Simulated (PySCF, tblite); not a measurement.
# Cl₄Ga₄H₇N₄Zr radical, an adsorbate on a surface model (GaN cube): infrared bands and interaction energy, part 3 of 4

tblite 0.8.0 and PySCF 2.14.0. Atoms count from 0, parts from 1. Earlier steps stand in the parts before.

## 5. Interaction energy: M06-2X-D3(0)/def2-SVP

The job: settings as JSON, then the geometry in Å.

```
{"job": {"kind": "inter", "xc": "M06-2X", "basis": "def2-SVP", "disp": "d3zero"}, "charge": 0, "multiplicity": 2, "parts": [{"atoms": "0-14", "charge": 0, "multiplicity": 2}, {"atoms": "15-19", "charge": 0, "multiplicity": 1}]}
Ga     0.987295     2.089991     1.019836
N      1.977589    -1.673487    -0.176215
Ga    -0.059191    -1.160435     0.009914
N      0.649652     0.200319     1.181680
Ga     0.014322     1.821033    -2.148934
N      0.144884     2.741539    -0.525234
Ga     3.551898    -2.207871    -1.619086
N     -0.050685    -0.091209    -1.658031
H      0.824417     2.865829     2.353861
H      2.331860    -1.924721     0.756429
H     -1.122705    -2.226331     0.326260
H      0.743947    -0.102962     2.155893
H     -0.919613     2.236065    -3.318641
H     -0.555513     3.455424    -0.349235
H     -0.345844    -0.659613    -2.469379
Cl     4.496271    -0.056296    -1.270054
Zr     2.053136     0.279638    -1.009404
Cl     2.176704     2.013632    -2.733792
Cl     2.306047    -1.058365    -3.175015
Cl     3.093113     2.009597     0.462919
```

Level: M06-2X-D3(0)/def2-SVP interaction energy, counterpoise and uncorrected, gas phase.

Log:

```text
part 1, own basis, geometry of the cluster
coarse grid: 67448 points
cycle   1  E = -7921.0682469351  dE = -1.878e+00  |g| = 7.103e-01  |ddm| = 3.031e+00
cycle   2  E = -7918.2136466066  dE =  2.855e+00  |g| = 1.984e+00  |ddm| = 2.497e+00
cycle   3  E = -7921.3137705774  dE = -3.100e+00  |g| = 2.924e-01  |ddm| = 2.197e+00
cycle   4  E = -7921.3621721352  dE = -4.840e-02  |g| = 1.313e-01  |ddm| = 4.200e-01
cycle   5  E = -7921.3731231532  dE = -1.095e-02  |g| = 5.115e-02  |ddm| = 2.007e-01
cycle   6  E = -7921.3759019443  dE = -2.779e-03  |g| = 2.680e-02  |ddm| = 8.176e-02
cycle   7  E = -7921.3774880641  dE = -1.586e-03  |g| = 1.596e-02  |ddm| = 5.985e-02
cycle   8  E = -7921.3791172108  dE = -1.629e-03  |g| = 1.123e-02  |ddm| = 8.115e-02
cycle   9  E = -7921.3799799087  dE = -8.627e-04  |g| = 9.693e-03  |ddm| = 5.860e-02
cycle  10  E = -7921.3805423470  dE = -5.624e-04  |g| = 6.806e-03  |ddm| = 4.924e-02
cycle  11  E = -7921.3810138187  dE = -4.715e-04  |g| = 3.574e-03  |ddm| = 6.270e-02
cycle  12  E = -7921.3811490585  dE = -1.352e-04  |g| = 4.478e-03  |ddm| = 3.269e-02
cycle  13  E = -7921.3812042908  dE = -5.523e-05  |g| = 1.990e-03  |ddm| = 1.976e-02
cycle  14  E = -7921.3812301657  dE = -2.587e-05  |g| = 1.334e-03  |ddm| = 1.548e-02
cycle  15  E = -7921.3812383698  dE = -8.204e-06  |g| = 6.714e-04  |ddm| = 9.567e-03
final grid: 134736 points
cycle  16  E = -7921.3827182254  dE = -5.733e-06  |g| = 1.322e-03  |ddm| = 6.613e-03
cycle  17  E = -7921.3827186160  dE = -3.906e-07  |g| = 1.664e-03  |ddm| = 2.605e-03
cycle  18  E = -7921.3827199157  dE = -1.300e-06  |g| = 3.335e-04  |ddm| = 1.349e-03
cycle  19  E = -7921.3827203499  dE = -4.342e-07  |g| = 2.670e-04  |ddm| = 1.138e-03
cycle  20  E = -7921.3827207584  dE = -4.084e-07  |g| = 1.722e-04  |ddm| = 1.430e-03
cycle  21  E = -7921.3827210546  dE = -2.962e-07  |g| = 1.080e-04  |ddm| = 1.855e-03
cycle  22  E = -7921.3827211086  dE = -5.401e-08  |g| = 6.355e-05  |ddm| = 6.628e-04
cycle  23  E = -7921.3827211308  dE = -2.220e-08  |g| = 3.635e-05  |ddm| = 4.037e-04
cycle  24  E = -7921.3827211420  dE = -1.120e-08  |g| = 3.495e-05  |ddm| = 2.474e-04
cycle  25  E = -7921.3827211468  dE = -4.788e-09  |g| = 1.935e-05  |ddm| = 1.734e-04
cycle  26  E = -7921.3827211504  dE = -3.580e-09  |g| = 8.359e-06  |ddm| = 2.165e-04
cycle  27  E = -7921.3827211506  dE = -2.401e-10  |g| = 6.853e-06  |ddm| = 4.475e-05
converged SCF energy = -7921.3827211506

part 2, own basis, geometry of the cluster
coarse grid: 33472 points
cycle   1  E = -1887.2436959583  dE = -6.111e+00  |g| = 5.009e-01  |ddm| = 3.952e+00
cycle   2  E = -1887.2836921058  dE = -4.000e-02  |g| = 3.182e-01  |ddm| = 1.001e+00
cycle   3  E = -1887.3074079654  dE = -2.372e-02  |g| = 3.651e-02  |ddm| = 3.531e-01
cycle   4  E = -1887.3078065557  dE = -3.986e-04  |g| = 1.262e-02  |ddm| = 6.102e-02
cycle   5  E = -1887.3078613768  dE = -5.482e-05  |g| = 4.328e-03  |ddm| = 2.309e-02
cycle   6  E = -1887.3078701290  dE = -8.752e-06  |g| = 2.215e-03  |ddm| = 9.283e-03
final grid: 61392 points
cycle   7  E = -1887.3081762775  dE = -3.553e-06  |g| = 6.607e-03  |ddm| = 1.977e-02
cycle   8  E = -1887.3081387755  dE =  3.750e-05  |g| = 1.269e-02  |ddm| = 2.182e-02
cycle   9  E = -1887.3081899959  dE = -5.122e-05  |g| = 6.621e-04  |ddm| = 1.489e-02
cycle  10  E = -1887.3081901604  dE = -1.646e-07  |g| = 1.555e-04  |ddm| = 1.113e-03
cycle  11  E = -1887.3081901859  dE = -2.548e-08  |g| = 9.466e-05  |ddm| = 5.190e-04
cycle  12  E = -1887.3081901924  dE = -6.486e-09  |g| = 1.873e-05  |ddm| = 2.784e-04
cycle  13  E = -1887.3081901927  dE = -3.283e-10  |g| = 7.210e-06  |ddm| = 6.688e-05
converged SCF energy = -1887.3081901927

part 1, own basis, relaxed alone
coarse grid: 67448 points
cycle   1  E = -7921.4594745456  dE = -1.048e+00  |g| = 5.337e-01  |ddm| = 3.293e+00
cycle   2  E = -7921.3963662601  dE =  6.311e-02  |g| = 6.820e-01  |ddm| = 1.499e+00
cycle   3  E = -7921.5921065368  dE = -1.957e-01  |g| = 5.273e-02  |ddm| = 8.608e-01
cycle   4  E = -7921.5935304674  dE = -1.424e-03  |g| = 3.504e-02  |ddm| = 1.168e-01
cycle   5  E = -7921.5939307310  dE = -4.003e-04  |g| = 4.317e-03  |ddm| = 4.032e-02
cycle   6  E = -7921.5939519544  dE = -2.122e-05  |g| = 3.568e-03  |ddm| = 1.686e-02
cycle   7  E = -7921.5939598436  dE = -7.889e-06  |g| = 1.048e-03  |ddm| = 6.105e-03
final grid: 134736 points
cycle   8  E = -7921.5956818440  dE = -4.220e-06  |g| = 1.930e-03  |ddm| = 9.449e-03
cycle   9  E = -7921.5956809373  dE =  9.066e-07  |g| = 2.544e-03  |ddm| = 4.557e-03
cycle  10  E = -7921.5956835986  dE = -2.661e-06  |g| = 1.833e-04  |ddm| = 2.562e-03
cycle  11  E = -7921.5956836400  dE = -4.144e-08  |g| = 1.398e-04  |ddm| = 4.401e-04
cycle  12  E = -7921.5956836586  dE = -1.864e-08  |g| = 3.618e-05  |ddm| = 3.545e-04
cycle  13  E = -7921.5956836604  dE = -1.792e-09  |g| = 2.522e-05  |ddm| = 1.133e-04
cycle  14  E = -7921.5956836609  dE = -4.529e-10  |g| = 5.483e-06  |ddm| = 5.607e-05
converged SCF energy = -7921.5956836609

part 2, own basis, relaxed alone
coarse grid: 33472 points
cycle   1  E = -1887.2316751384  dE = -5.625e+00  |g| = 8.944e-01  |ddm| = 4.194e+00
cycle   2  E = -1887.1606920216  dE =  7.098e-02  |g| = 9.663e-01  |ddm| = 2.281e+00
cycle   3  E = -1887.4474232765  dE = -2.867e-01  |g| = 9.590e-02  |ddm| = 1.298e+00
cycle   4  E = -1887.4496677606  dE = -2.244e-03  |g| = 2.332e-02  |ddm| = 1.496e-01
cycle   5  E = -1887.4498062377  dE = -1.385e-04  |g| = 3.806e-03  |ddm| = 3.135e-02
cycle   6  E = -1887.4498106594  dE = -4.422e-06  |g| = 8.713e-04  |ddm| = 4.381e-03
final grid: 61392 points
cycle   7  E = -1887.4499861527  dE = -1.119e-05  |g| = 2.439e-03  |ddm| = 1.822e-02
cycle   8  E = -1887.4499862708  dE = -1.181e-07  |g| = 2.357e-03  |ddm| = 5.298e-03
cycle   9  E = -1887.4499876407  dE = -1.370e-06  |g| = 6.485e-04  |ddm| = 3.196e-03
cycle  10  E = -1887.4499877672  dE = -1.265e-07  |g| = 5.733e-05  |ddm| = 8.276e-04
cycle  11  E = -1887.4499877692  dE = -1.994e-09  |g| = 1.817e-05  |ddm| = 1.475e-04
cycle  12  E = -1887.4499877693  dE = -1.310e-10  |g| = 5.945e-06  |ddm| = 3.348e-05
converged SCF energy = -1887.4499877693

cluster
final grid: 196120 points
cycle   1  E = -9808.8008841274  dE = -4.492e-01  |g| = 4.570e-01  |ddm| = 2.228e+00
cycle   2  E = -9808.7408097854  dE =  6.007e-02  |g| = 5.982e-01  |ddm| = 1.385e+00
cycle   3  E = -9808.9453544021  dE = -2.045e-01  |g| = 1.261e-01  |ddm| = 8.824e-01
cycle   4  E = -9808.9578841566  dE = -1.253e-02  |g| = 5.538e-02  |ddm| = 2.050e-01
cycle   5  E = -9808.9637194536  dE = -5.835e-03  |g| = 3.956e-02  |ddm| = 1.987e-01
cycle   6  E = -9808.9659947784  dE = -2.275e-03  |g| = 1.812e-02  |ddm| = 1.122e-01
cycle   7  E = -9808.9670759278  dE = -1.081e-03  |g| = 9.693e-03  |ddm| = 1.008e-01
cycle   8  E = -9808.9673590632  dE = -2.831e-04  |g| = 5.684e-03  |ddm| = 5.400e-02
cycle   9  E = -9808.9674272508  dE = -6.819e-05  |g| = 2.970e-03  |ddm| = 2.602e-02
cycle  10  E = -9808.9674437186  dE = -1.647e-05  |g| = 1.368e-03  |ddm| = 1.256e-02
cycle  11  E = -9808.9674475662  dE = -3.848e-06  |g| = 5.622e-04  |ddm| = 6.189e-03
cycle  12  E = -9808.9674481377  dE = -5.715e-07  |g| = 3.199e-04  |ddm| = 2.247e-03
cycle  13  E = -9808.9674482978  dE = -1.601e-07  |g| = 2.119e-04  |ddm| = 1.179e-03
cycle  14  E = -9808.9674483523  dE = -5.451e-08  |g| = 8.551e-05  |ddm| = 6.858e-04
cycle  15  E = -9808.9674483650  dE = -1.266e-08  |g| = 5.486e-05  |ddm| = 3.291e-04
cycle  16  E = -9808.9674483690  dE = -3.974e-09  |g| = 2.802e-05  |ddm| = 1.596e-04
cycle  17  E = -9808.9674483704  dE = -1.455e-09  |g| = 1.285e-05  |ddm| = 1.109e-04
cycle  18  E = -9808.9674483707  dE = -2.838e-10  |g| = 7.859e-06  |ddm| = 4.873e-05
converged SCF energy = -9808.9674483707

part 1 in the basis of the cluster
final grid: 196120 points
cycle   1  E = -7921.3919825587  dE = -9.249e-03  |g| = 1.347e-02  |ddm| = 7.062e-01
cycle   2  E = -7921.3921564050  dE = -1.738e-04  |g| = 1.024e-02  |ddm| = 8.835e-02
cycle   3  E = -7921.3921983937  dE = -4.199e-05  |g| = 6.461e-03  |ddm| = 2.074e-02
cycle   4  E = -7921.3922227529  dE = -2.436e-05  |g| = 1.660e-03  |ddm| = 1.114e-02
cycle   5  E = -7921.3922247616  dE = -2.009e-06  |g| = 1.017e-03  |ddm| = 3.094e-03
cycle   6  E = -7921.3922258062  dE = -1.045e-06  |g| = 4.988e-04  |ddm| = 2.007e-03
cycle   7  E = -7921.3922262105  dE = -4.043e-07  |g| = 3.166e-04  |ddm| = 1.189e-03
cycle   8  E = -7921.3922263809  dE = -1.705e-07  |g| = 1.715e-04  |ddm| = 7.353e-04
cycle   9  E = -7921.3922264882  dE = -1.073e-07  |g| = 1.411e-04  |ddm| = 7.001e-04
cycle  10  E = -7921.3922265395  dE = -5.126e-08  |g| = 8.625e-05  |ddm| = 4.344e-04
cycle  11  E = -7921.3922265910  dE = -5.154e-08  |g| = 5.462e-05  |ddm| = 6.713e-04
cycle  12  E = -7921.3922266108  dE = -1.975e-08  |g| = 3.617e-05  |ddm| = 4.766e-04
cycle  13  E = -7921.3922266148  dE = -4.040e-09  |g| = 2.527e-05  |ddm| = 1.358e-04
cycle  14  E = -7921.3922266187  dE = -3.856e-09  |g| = 1.425e-05  |ddm| = 2.258e-04
cycle  15  E = -7921.3922266192  dE = -5.530e-10  |g| = 1.171e-05  |ddm| = 4.839e-05
converged SCF energy = -7921.3922266192

part 2 in the basis of the cluster
final grid: 196120 points
cycle   1  E = -1887.3242999520  dE = -1.608e-02  |g| = 2.450e-02  |ddm| = 1.237e+00
cycle   2  E = -1887.3243798807  dE = -7.993e-05  |g| = 2.421e-02  |ddm| = 1.141e-01
cycle   3  E = -1887.3245144780  dE = -1.346e-04  |g| = 1.212e-02  |ddm| = 4.672e-02
cycle   4  E = -1887.3245621751  dE = -4.770e-05  |g| = 2.205e-03  |ddm| = 1.974e-02
cycle   5  E = -1887.3245637444  dE = -1.569e-06  |g| = 4.814e-04  |ddm| = 4.127e-03
cycle   6  E = -1887.3245638463  dE = -1.019e-07  |g| = 1.249e-04  |ddm| = 1.091e-03
cycle   7  E = -1887.3245638641  dE = -1.774e-08  |g| = 6.146e-05  |ddm| = 5.089e-04
cycle   8  E = -1887.3245638663  dE = -2.273e-09  |g| = 1.779e-05  |ddm| = 1.564e-04
cycle   9  E = -1887.3245638668  dE = -4.175e-10  |g| = 4.113e-06  |ddm| = 8.803e-05
converged SCF energy = -1887.3245638668

Interaction energy (kcal/mol)
  counterpoise     -157.608
  uncorrected      -173.820
  dispersion part    -0.318
  deformation       222.527
  binding            64.918

Decomposition of the uncorrected value (kcal/mol)
  electrostatic    -482.399
  Pauli             695.283
  orbital          -386.386
  dispersion         -0.318

Charge of each part in the cluster: -0.132 0.132
```

Wall time 11 min (1 thread of Intel Xeon 6975P-C, shared host); peak memory 1.1 GiB.

Counterpoise interaction energy: -157.6 kcal/mol.

The parts are deformed by 222.5 kcal/mol, far from their own shapes, so the interaction energy overstates the binding by that much, and the relaxed parts may be other isomers.

[end of part 3 of 4]
